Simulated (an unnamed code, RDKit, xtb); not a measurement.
# C4H10BNSi: which of the isomers drawn lies lowest?

A sample of isomers of C4H10BNSi is drawn. Aim: find which of them has the lowest free energy at 298.15 K, then its properties. The sample is small against all isomers, and the most stable one of this formula need not be in it.

The funnel: GFN2-xTB relaxations, single points with a density functional, relaxations at PBE0-D3(BJ)/def2-SVP, harmonic vibrations (at GFN2-xTB), and a last energy at a higher level. All values are calculated.

**1. Possible bonding patterns**

Isomers were taken from a list of plausible structures; this is a sample, not all of them. That gives 13 candidates.

```csv
label,SMILES,spin
c009,CC#CCBN[SiH3],singlet
c051,CC#CB(N)C[SiH3],singlet
c195,CN1B[SiH2]C=CC1,singlet
c202,C#CCB(C)N[SiH3],singlet
c217,B[C@H](C#C)[SiH2]NC,singlet
c230,CCC#CB[SiH2]N,singlet
c272,B1C[SiH2]C2(CC2)N1,singlet
c329,C=C[B@H-]([SiH3])[N+]#CC,singlet
c376,C#CCBN(C)[SiH3],singlet
c445,CCNBC#C[SiH3],singlet
c483,CNB(C)C#C[SiH3],singlet
c665,CC#CBC[SiH2]N,singlet
c680,C#C[B@H-]([NH3+])[SiH]1CC1,singlet
```

Candidates are built by distance geometry, with a force field where one applies, in up to four conformers (letters a to d).

**2. First filter: tight binding**

All 43 starts are relaxed the same way. One of them, c665a (taken from a list of plausible isomers, embedded by distance geometry and UFF), in full:

Contents of start.xyz:

```xyz
17
c665a
C     -3.156406    -0.884681     0.600227
C     -2.269479    -0.118142    -0.284807
C     -1.522346     0.489016    -1.023570
C      0.720964     1.978972    -1.292379
B     -0.579515     1.268031    -1.939526
N      2.346670    -0.481248    -1.630653
Si     2.261600     1.239863    -2.031147
H     -2.607094    -1.367702     1.427840
H     -3.709657    -1.639401     0.022837
H     -3.924337    -0.139217     1.078980
H     -0.777904     1.326766    -3.073714
H      0.800345     1.808062    -0.176486
H      0.701238     3.064563    -1.494493
H      2.257923     1.401010    -3.505095
H      3.466177     1.920725    -1.521646
H      2.399209    -0.526629    -0.569309
H      3.269275    -0.855714    -1.979854
```

Command:

```sh
$ xtb start.xyz --gfn 2 --opt
```

Log, shortened:

```text
* xtb version 6.7.1
[...]
          :  # basis functions                  44          :
[...]
          :  # electrons                        38          :
[...]
          :  Hamiltonian                  GFN2-xTB          :
[...]
          :  net charge                          0          :
          :  unpaired electrons                  0          :
[...]
   *** convergence criteria satisfied after 14 iterations ***
[...]
   *** GEOMETRY OPTIMIZATION CONVERGED AFTER 33 ITERATIONS ***
[...]
   *** convergence criteria satisfied after 3 iterations ***
[...]
         ::                     SUMMARY                     ::
         :::::::::::::::::::::::::::::::::::::::::::::::::::::
         :: total energy             -19.494519367246 Eh    ::
         :: gradient norm              0.000890434672 Eh/a0 ::
         :: HOMO-LUMO gap              3.659036518565 eV    ::
         ::.................................................::
         :: SCC energy               -19.837511663232 Eh    ::
         :: -> isotropic ES            0.047514371577 Eh    ::
         :: -> anisotropic ES          0.007606392103 Eh    ::
         :: -> anisotropic XC          0.009547320587 Eh    ::
         :: -> dispersion             -0.011005275072 Eh    ::
         :: repulsion energy           0.342992295986 Eh    ::
         :: add. restraining           0.000000000000 Eh    ::
         :: total charge              -0.000000000000 e     ::
         :::::::::::::::::::::::::::::::::::::::::::::::::::::
[...]
        19        2.0000           -0.3706013             -10.0846 (HOMO)
        20                         -0.2361342              -6.4255 (LUMO)
[...]
     #   Z          covCN         q      C6AA      α(0)
     1   6          3.753    -0.086    22.208     6.720
     2   6          1.960    -0.039    32.123     9.153
     3   6          1.886    -0.135    34.925     9.545
     4   6          3.624    -0.222    25.456     7.271
     5   5          2.781     0.232    17.844     7.063
     6   7          2.541    -0.409    30.659     8.223
     7  14          3.562     0.488    99.062    19.155
     8   1          0.924     0.045     2.380     2.412
     9   1          0.924     0.049     2.328     2.386
    10   1          0.924     0.053     2.277     2.360
    11   1          0.937    -0.106     5.785     3.761
    12   1          0.925     0.014     2.829     2.630
    13   1          0.925     0.005     2.969     2.694
    14   1          0.917    -0.096     5.427     3.644
[...]
     #   Z sym  total        # sym  WBO       # sym  WBO       # sym  WBO
 ---------------------------------------------------------------------------
     1   6      3.998 --     2      1.068     8      0.966     9      0.964
                            10      0.959
     2   6      3.967 --     3      2.750     1      1.068
     3   6      3.945 --     2      2.750     5      1.079
     4   6      3.966 --     5      1.097    13      0.980    12      0.975
                             7      0.791
     5   5      3.328 --     4      1.097     3      1.079    11      0.959
     6   7      3.212 --     7      1.172    17      0.972    16      0.958
     7  14      3.800 --     6      1.172    14      0.881    15      0.872
                             4      0.791
     8   1      0.996 --     1      0.966
     9   1      0.996 --     1      0.964
    10   1      0.996 --     1      0.959
[...]
molecular dipole:
                 x           y           z       tot (Debye)
 q only:        0.305      -0.501       0.326
   full:        0.055      -0.551       0.688       2.245
molecular quadrupole (traceless):
[...]
          | TOTAL ENERGY              -19.494519367246 Eh   |
          | GRADIENT NORM               0.000890434672 Eh/α |
          | HOMO-LUMO GAP               3.659036518565 eV   |
           -------------------------------------------------
[...]
```

**3. What the search left**

43 of the 43 relaxations converged; 11 ended on a minimum already found. 32 distinct structures remain, the lowest 22 here:

```csv
label,start,SMILES after,spin,energy (kcal/mol)
c272a,drawn,B1C[SiH2]C2(CC2)N1,singlet,0.0
c009b,drawn,CC#CCBN[SiH3],singlet,3.8
c009a,drawn,CC#CCBN[SiH3],singlet,5.3
c009d,drawn,CC#CCBN[SiH3],singlet,5.6
c195b,drawn,CN1B[SiH2]C=CC1,singlet,7.5
c202b,drawn,C#CCB(C)N[SiH3],singlet,12.5
c202c,drawn,C#CCB(C)N[SiH3],singlet,13.4
c202d,drawn,C#CCB(C)N[SiH3],singlet,13.6
c376c,drawn,C#CCBN(C)[SiH3],singlet,13.7
c376a,drawn,C#CCBN(C)[SiH3],singlet,13.9
c376b,drawn,C#CCBN(C)[SiH3],singlet,13.9
c445d,drawn,CCNBC#C[SiH3],singlet,19.8
c445a,drawn,CCNBC#C[SiH3],singlet,20.0
c445c,drawn,CCNBC#C[SiH3],singlet,22.0
c483b,drawn,CNB(C)C#C[SiH3],singlet,24.5
c051a,drawn,CC#CB(N)C[SiH3],singlet,24.7
c051b,drawn,CC#CB(N)C[SiH3],singlet,24.7
c483c,drawn,CNB(C)C#C[SiH3],singlet,24.8
c483d,drawn,CNB(C)C#C[SiH3],singlet,25.3
c665a,drawn,CC#CBC[SiH2]N,singlet,33.6
c665d,drawn,CC#CBC[SiH2]N,singlet,33.7
c665b,drawn,CC#CBC[SiH2]N,singlet,34.9
```

**4. Second filter: single points**

A choice of the minima (the low ones first, few conformers of a pattern, up to a cap) and the lowest that fell apart get a single point at r2SCAN-D4/def2-SVP on the tight-binding geometry, and one at HF/STO-3G for comparison. The lowest singlets are also tried as triplets at the same geometry (label ending in t). Within 30 kcal/mol but not screened, among others: c009d, c202d, c376b, c445c, c483d. The first, c272a:

Contents of input.yaml:

```yaml
crystal:
  periodic: [false, false, false]
  atoms:
    - {symbol: C, position_ang: [-2.096361, -0.188329, -1.035694]}
    - {symbol: C, position_ang: [0.531032, 0.691598, -1.051218]}
    - {symbol: C, position_ang: [1.514639, 1.776003, -0.703562]}
    - {symbol: C, position_ang: [1.922940, 0.663406, -1.619462]}
    - {symbol: B, position_ang: [-1.087164, -0.766180, 0.060720]}
    - {symbol: N, position_ang: [0.193909, -0.266108, -0.033417]}
    - {symbol: Si, position_ang: [-1.035451, 0.976963, -2.089638]}
    - {symbol: H, position_ang: [-1.367014, -1.545370, 0.890239]}
    - {symbol: H, position_ang: [-2.549619, -0.984625, -1.625257]}
    - {symbol: H, position_ang: [-2.932913, 0.330470, -0.568084]}
    - {symbol: H, position_ang: [-0.814689, 0.545604, -3.476250]}
    - {symbol: H, position_ang: [-1.421558, 2.393234, -2.060264]}
    - {symbol: H, position_ang: [1.931704, 1.789237, 0.294274]}
    - {symbol: H, position_ang: [1.363281, 2.759706, -1.121754]}
    - {symbol: H, position_ang: [2.051741, 0.881215, -2.668937]}
    - {symbol: H, position_ang: [2.618098, -0.074429, -1.242244]}
    - {symbol: H, position_ang: [0.958398, -0.517105, 0.577632]}
basis:
  gaussian: {orbitals: def2-SVP}
hamiltonian: {xc: {name: r2SCAN}, dispersion: d4}
scf: {lower_state_search: "off"}
```

Command:

```sh
$ dft run input.yaml --threads 4 --pin off --max-ram 7830MiB --events-out events.jsonl --progress --plain --runs-dir runs
```

Log, shortened:

```text
Warning: RAYON_NUM_THREADS=4 ignored (pool sized by the plan → 4); use --threads N
Functional definition: r2SCAN
  name "r2SCAN"
[...]
1734 factors; their error is unknown
[...]
mean field -14343.49731234 eV, -527.1138038570 hartree, gradient 5.2e-6 eV, S^2 0.000000; 0 other end points of the search recorded, 0 dependent functions left out
reference -14343.49732478 eV, -527.1138043139 hartree; 30, 30 occupied and 122, 122 virtual orbitals, 1734 factors
Total energy: -14343.61268530 eV, -527.1180437349 hartree
Checks for a lower state left out: stability, starts, cluster_reference, orbital_swaps, neighbouring_geometries, increment
```

Run time: 2.5 s. Hardware: 4 threads of Arm Neoverse V1, shared host; peak memory 0.21 GiB.

Relative energies in kcal/mol, each column from its lowest structure that stays in one piece:

```csv
label,SMILES,spin,GFN2-xTB,HF/STO-3G,r2SCAN-D4/def2-SVP
c272a,B1C[SiH2]C2(CC2)N1,singlet,0.0,0.0,0.0
c051a,CC#CB(N)C[SiH3],singlet,24.7,28.9,4.5
c051b,CC#CB(N)C[SiH3],singlet,24.7,29.0,4.6
c483b,CNB(C)C#C[SiH3],singlet,24.5,25.5,10.1
c202b,C#CCB(C)N[SiH3],singlet,12.5,31.0,10.1
c483c,CNB(C)C#C[SiH3],singlet,24.8,26.1,11.0
c195b,CN1B[SiH2]C=CC1,singlet,7.5,18.0,12.2
c202c,C#CCB(C)N[SiH3],singlet,13.4,32.2,13.0
c009b,CC#CCBN[SiH3],singlet,3.8,32.0,15.1
c009a,CC#CCBN[SiH3],singlet,5.3,35.3,16.8
c445d,CCNBC#C[SiH3],singlet,19.8,32.5,19.0
c445a,CCNBC#C[SiH3],singlet,20.0,32.2,19.3
c376a,C#CCBN(C)[SiH3],singlet,13.9,45.7,32.6
c376c,C#CCBN(C)[SiH3],singlet,13.7,45.9,32.6
c051at,CC#CB(N)C[SiH3],triplet,–,–,109.2
c272at,B1C[SiH2]C2(CC2)N1,triplet,–,–,124.7
```

Measured from c272a, GFN2-xTB misplaces c051a by 20 kcal/mol against r2SCAN-D4/def2-SVP, so minima dropped on its energies alone could hide the lowest isomer.

**5. Refinement at PBE0-D3(BJ)/def2-SVP**

6 candidates are relaxed at PBE0-D3(BJ)/def2-SVP (chosen among the lowest in one piece, one conformer a pattern). The first, c272a:

Edit input.yaml of step 4 so:

```diff
@@ -22,3 +22,4 @@
   gaussian: {orbitals: def2-SVP}
-hamiltonian: {xc: {name: r2SCAN}, dispersion: d4}
+hamiltonian: {xc: pbe0, dispersion: d3bj}
 scf: {lower_state_search: "off"}
+relax: {f_tol: 0.006}
```

Command:

```sh
$ dft run input.yaml --threads 4 --pin off --max-ram 7830MiB --events-out events.jsonl --progress --plain --runs-dir runs
```

Log, shortened:

```text
Warning: RAYON_NUM_THREADS=4 ignored (pool sized by the plan → 4); use --threads N
[...]
Functional definition: PBE0
  name "PBE0"
[...]
1715 factors; integrals over basis functions are off by at most 5.4e-4 eV
[...]
mean field -14337.18182515 eV, -526.8817139834 hartree, gradient 2.4e-6 eV, S^2 0.000000; 0 other end points of the search recorded, 0 dependent functions left out
[...]
reference -14337.18185895 eV, -526.8817152256 hartree; 30, 30 occupied and 122, 122 virtual orbitals, 1715 factors
relax step   1: F+E_penalty+E_count = -14337.57356128 eV  Δ(F+E_penalty+E_count) = +0.000e0 eV  max|allowed force component| = 1.003e0 eV/Å  Δτ_max = 0.0000 Å  (16 SCF iters, accepted)
[...]
relax step   6: F+E_penalty+E_count = -14337.67079997 eV  Δ(F+E_penalty+E_count) = -2.130e-5 eV  max|allowed force component| = 1.387e-2 eV/Å  Δτ_max = 0.0030 Å  (14 SCF iters, accepted)
[...]
Atom 8 at    -2.575570    -1.005604    -1.633110 Å, force    -0.000113     0.000201     0.000155 eV/Å
Atom 9 at    -2.961275     0.330659    -0.553656 Å, force     0.000219     0.000415     0.000377 eV/Å
Atom 10 at    -0.833240     0.533721    -3.482011 Å, force     0.000202    -0.000277     0.000052 eV/Å
Atom 11 at    -1.444464     2.394312    -2.061617 Å, force     0.000139     0.000146    -0.000378 eV/Å
Atom 12 at     1.956573     1.794777     0.301869 Å, force    -0.000135     0.000037     0.000243 eV/Å
Atom 13 at     1.381436     2.795737    -1.124086 Å, force     0.000017     0.000233    -0.000052 eV/Å
Atom 14 at     2.079747     0.882633    -2.695795 Å, force     0.000080     0.000177    -0.000186 eV/Å
Atom 15 at     2.639524    -0.074266    -1.234738 Å, force    -0.000062    -0.000257    -0.000072 eV/Å
Atom 16 at     0.929225    -0.544111     0.601121 Å, force     0.000392     0.000024     0.000083 eV/Å
Dipole moment:     0.249562     0.049454     0.053408 e Å
Checks for a lower state left out: stability, starts, cluster_reference, orbital_swaps, neighbouring_geometries, increment
```

Wall time 20 s (4 threads of Arm Neoverse V1, shared host); peak memory 0.41 GiB.

Energy change by step (eV): 0.0000, -0.0873, -0.0962, -0.0969, -0.0972, -0.0972, -0.0973.

After the run. Some bond lengths: C2–C3 1.505 Å, C2–C4 1.505 Å, C3–C4 1.500 Å, C1–B5 1.590 Å, C2–N6 1.444 Å, B5–N6 1.397 Å, C1–Si7 1.882 Å, C2–Si7 1.901 Å, B5–H8 1.211 Å, C1–H9 1.102 Å, C1–H10 1.103 Å, Si7–H11 1.497 Å, Si7–H12 1.497 Å, C3–H13 1.095 Å, C3–H14 1.094 Å, C4–H15 1.094 Å. Some angles: C2–C3–C4 60.1°, C3–C2–C4 59.8°, C3–C2–N6 119.5°, C3–C2–Si7 124.7°, C4–C2–N6 119.5°, C4–C2–Si7 124.8°, N6–C2–Si7 104.3°, C2–C4–C3 60.1°, C1–B5–N6 115.4°, B5–C1–Si7 102.4°.

**6. The relaxed candidates**

```csv
label,spin,r2SCAN-D4/def2-SVP (kcal/mol),"PBE0-D3(BJ)/def2-SVP, relaxed (kcal/mol)",time
c272a,singlet,0.0,0.0,20 s
c051a,singlet,4.5,9.9,42 s
c195b,singlet,12.2,12.9,17 s
c202b,singlet,10.1,14.5,1.8 min
c483b,singlet,10.1,16.0,24 s
c009b,singlet,15.1,18.7,91 s
```

c272a: Some bond lengths: C2–C3 1.505 Å, C2–C4 1.505 Å, C3–C4 1.500 Å, C1–B5 1.590 Å, C2–N6 1.444 Å, B5–N6 1.397 Å, C1–Si7 1.882 Å, C2–Si7 1.901 Å, B5–H8 1.211 Å, C1–H9 1.102 Å, C1–H10 1.103 Å, Si7–H11 1.497 Å, Si7–H12 1.497 Å, C3–H13 1.095 Å, C3–H14 1.094 Å, C4–H15 1.094 Å. Some angles: C2–C3–C4 60.1°, C3–C2–C4 59.8°, C3–C2–N6 119.5°, C3–C2–Si7 124.7°, C4–C2–N6 119.5°, C4–C2–Si7 124.8°, N6–C2–Si7 104.3°, C2–C4–C3 60.1°, C1–B5–N6 115.4°, B5–C1–Si7 102.4°.

c051a: Bond lengths: C1–C2 1.452 Å, C2–C3 1.220 Å, C3–B5 1.539 Å, C4–B5 1.578 Å, B5–N6 1.400 Å, C4–Si7 1.883 Å, C1–H8 1.102 Å, C1–H9 1.102 Å, C1–H10 1.101 Å, N6–H11 1.011 Å, N6–H12 1.011 Å, C4–H13 1.103 Å, C4–H14 1.103 Å, Si7–H15 1.498 Å, Si7–H16 1.497 Å, Si7–H17 1.494 Å. Some angles: C1–C2–C3 179.8°, C2–C3–B5 178.0°, C3–B5–C4 120.0°, C3–B5–N6 118.9°, C4–B5–N6 121.1°, B5–C4–Si7 111.1°, C2–C1–H8 111.0°, C2–C1–H9 110.8°, C2–C1–H10 111.6°, B5–C4–H13 112.6°.

c195b: Some bond lengths: C2–C3 1.341 Å, C3–C4 1.497 Å, C1–N6 1.450 Å, C4–N6 1.452 Å, B5–N6 1.396 Å, C2–Si7 1.870 Å, B5–Si7 2.003 Å, C1–H8 1.104 Å, C1–H9 1.104 Å, C1–H10 1.096 Å, B5–H11 1.211 Å, Si7–H12 1.502 Å, Si7–H13 1.502 Å, C2–H14 1.096 Å, C3–H15 1.099 Å, C4–H16 1.109 Å. Some angles: C2–C3–C4 130.2°, C3–C2–Si7 120.6°, C3–C4–N6 121.0°, C1–N6–C4 110.9°, C1–N6–B5 121.5°, C4–N6–B5 127.6°, N6–B5–Si7 118.4°, C2–Si7–B5 102.2°, C2–C3–H15 119.0°, C4–C3–H15 110.8°.

c202b: Bond lengths: C1–C2 1.214 Å, C2–C3 1.450 Å, C3–B5 1.603 Å, C4–B5 1.579 Å, B5–N6 1.406 Å, N6–Si7 1.755 Å, C1–H8 1.074 Å, C3–H9 1.105 Å, C3–H10 1.105 Å, C4–H11 1.103 Å, C4–H12 1.104 Å, C4–H13 1.101 Å, N6–H14 1.021 Å, Si7–H15 1.494 Å, Si7–H16 1.494 Å, Si7–H17 1.492 Å. Some angles: C1–C2–C3 175.9°, C2–C3–B5 114.4°, C3–B5–C4 118.7°, C3–B5–N6 118.8°, C4–B5–N6 122.4°, B5–N6–Si7 127.9°, C2–C1–H8 177.6°, C2–C3–H9 110.3°, C2–C3–H10 110.2°, B5–C3–H9 108.4°.

**7. Are they minima? Harmonic frequencies**

The lowest few in one piece go on as finalists (c202b, c483b, c009b drop out). In this search the thermal terms come from GFN2-xTB at its own nearest minimum. The first, c272a:

Contents of start.xyz:

```xyz
17
c272a
C     -2.122248    -0.191698    -1.043587
C      0.561255     0.704956    -1.049725
C      1.542936     1.795033    -0.711961
C      1.949818     0.679671    -1.628408
B     -1.106588    -0.759897     0.040468
N      0.195162    -0.259137    -0.039001
Si    -1.029775     0.955941    -2.059215
H     -1.381540    -1.567436     0.900538
H     -2.575570    -1.005604    -1.633110
H     -2.961275     0.330659    -0.553656
H     -0.833240     0.533721    -3.482011
H     -1.444464     2.394312    -2.061617
H      1.956573     1.794777     0.301869
H      1.381436     2.795737    -1.124086
H      2.079747     0.882633    -2.695795
H      2.639524    -0.074266    -1.234738
H      0.929225    -0.544111     0.601121
```

Command:

```sh
$ xtb start.xyz --gfn 2 --ohess tight
```

Log, shortened:

```text
* xtb version 6.7.1
[...]
          :  # basis functions                  44          :
[...]
          :  # electrons                        38          :
[...]
          :  Hamiltonian                  GFN2-xTB          :
[...]
          :  net charge                          0          :
          :  unpaired electrons                  0          :
[...]
   *** convergence criteria satisfied after 13 iterations ***
[...]
   *** GEOMETRY OPTIMIZATION CONVERGED AFTER 7 ITERATIONS ***
[...]
   *** convergence criteria satisfied after 3 iterations ***
[...]
         ::                     SUMMARY                     ::
         :::::::::::::::::::::::::::::::::::::::::::::::::::::
         :: total energy             -19.548110263481 Eh    ::
         :: gradient norm              0.000172188914 Eh/a0 ::
         :: HOMO-LUMO gap              5.093978260718 eV    ::
         ::.................................................::
         :: SCC energy               -19.821522295185 Eh    ::
         :: -> isotropic ES            0.042571184827 Eh    ::
         :: -> anisotropic ES          0.007871781896 Eh    ::
         :: -> anisotropic XC          0.009034839099 Eh    ::
         :: -> dispersion             -0.012266835895 Eh    ::
         :: repulsion energy           0.273412031703 Eh    ::
         :: add. restraining           0.000000000000 Eh    ::
         :: total charge              -0.000000000000 e     ::
         :::::::::::::::::::::::::::::::::::::::::::::::::::::
[...]
        19        2.0000           -0.3672618              -9.9937 (HOMO)
        20                         -0.1800611              -4.8997 (LUMO)
[...]
molecular dipole:
                 x           y           z       tot (Debye)
 q only:        0.035       0.235      -0.283
   full:        0.351       0.120       0.006       0.943
molecular quadrupole (traceless):
[...]
          | TOTAL ENERGY              -19.548110263541 Eh   |
          | TOTAL ENTHALPY            -19.406614976166 Eh   |
          | TOTAL FREE ENERGY         -19.447030895980 Eh   |
          | GRADIENT NORM               0.000171858876 Eh/α |
[...]
```

**8. Zero-point energy and free-energy terms**

As xtb prints them, at 298.15 K, with its own treatment of low modes:

```csv
label,SMILES,spin,lowest mode (cm⁻¹),zero-point (kcal/mol),G − E (kcal/mol)
c272a,B1C[SiH2]C2(CC2)N1,singlet,59,83.3,63.4
c051a,CC#CB(N)C[SiH3],singlet,7i,79.9,56.9
c195b,CN1B[SiH2]C=CC1,singlet,55,83.1,62.8
```

c051a keeps an imaginary mode, a small one that points to a nearly free motion; the harmonic terms are rough for it.

**9. Energies at the top level**

Single points at CCSD(T)/def2-SVP + MP2/def2-TZVPP - MP2/def2-SVP on the refined geometries decide the order.

c272a, CCSD(T)/def2-SVP:

Contents of input.yaml:

```yaml
crystal:
  periodic: [false, false, false]
  atoms:
    - {symbol: C, position_ang: [-2.122248, -0.191698, -1.043587]}
    - {symbol: C, position_ang: [0.561255, 0.704956, -1.049725]}
    - {symbol: C, position_ang: [1.542936, 1.795033, -0.711961]}
    - {symbol: C, position_ang: [1.949818, 0.679671, -1.628408]}
    - {symbol: B, position_ang: [-1.106588, -0.759897, 0.040468]}
    - {symbol: "N", position_ang: [0.195162, -0.259137, -0.039001]}
    - {symbol: Si, position_ang: [-1.029775, 0.955941, -2.059215]}
    - {symbol: H, position_ang: [-1.381540, -1.567436, 0.900538]}
    - {symbol: H, position_ang: [-2.575570, -1.005604, -1.633110]}
    - {symbol: H, position_ang: [-2.961275, 0.330659, -0.553656]}
    - {symbol: H, position_ang: [-0.833240, 0.533721, -3.482011]}
    - {symbol: H, position_ang: [-1.444464, 2.394312, -2.061617]}
    - {symbol: H, position_ang: [1.956573, 1.794777, 0.301869]}
    - {symbol: H, position_ang: [1.381436, 2.795737, -1.124086]}
    - {symbol: H, position_ang: [2.079747, 0.882633, -2.695795]}
    - {symbol: H, position_ang: [2.639524, -0.074266, -1.234738]}
    - {symbol: H, position_ang: [0.929225, -0.544111, 0.601121]}
basis:
  gaussian:
    orbitals: def2-SVP
correlation:
  method: ccsd_t
  frozen_orbitals: {Si: 5, B: 1, H: 0, "N": 1, C: 1}
```

Command:

```sh
$ dft run input.yaml --threads 4 --pin off --max-ram 7830MiB --events-out events.jsonl --progress --plain --runs-dir runs
```

Log, shortened:

```text
Warning: RAYON_NUM_THREADS=4 ignored (pool sized by the plan → 4); use --threads N
Functional definition: HF
  name "HF"
[...]
1552 factors; integrals over basis functions are off by at most 1.4e-3 eV
[...]
mean field -14289.01237548 eV, -525.1115193583 hartree, gradient 4.1e-6 eV, S^2 0.000000; 0 other end points of the search recorded, 0 dependent functions left out
11 core orbitals not correlated: weight in the atoms' cores, before any rotation towards them, 1.000 or more for the frozen orbitals, at most 0.000 for the correlated occupied ones
reference -14289.01237548 eV, -525.1115193583 hartree; 19, 19 occupied and 122, 122 virtual orbitals, 1552 factors
second order -24.45168935 eV of doubles, -0.00000000 eV of singles
cycle   1  -25.58947781 eV  change    -1.1e0 eV  update   1.1e-1
[...]
cycle   9  -26.42226738 eV  change   -8.4e-6 eV  update   2.3e-5
perturbative correction -0.91562589 eV, -0.0336486308 hartree
Total energy: -14316.35026875 eV, -526.1161684058 hartree
```

Wall time 32 s (4 threads of Arm Neoverse V1, shared host); peak memory 1.4 GiB.

(Part 1 of 2 ends here.)
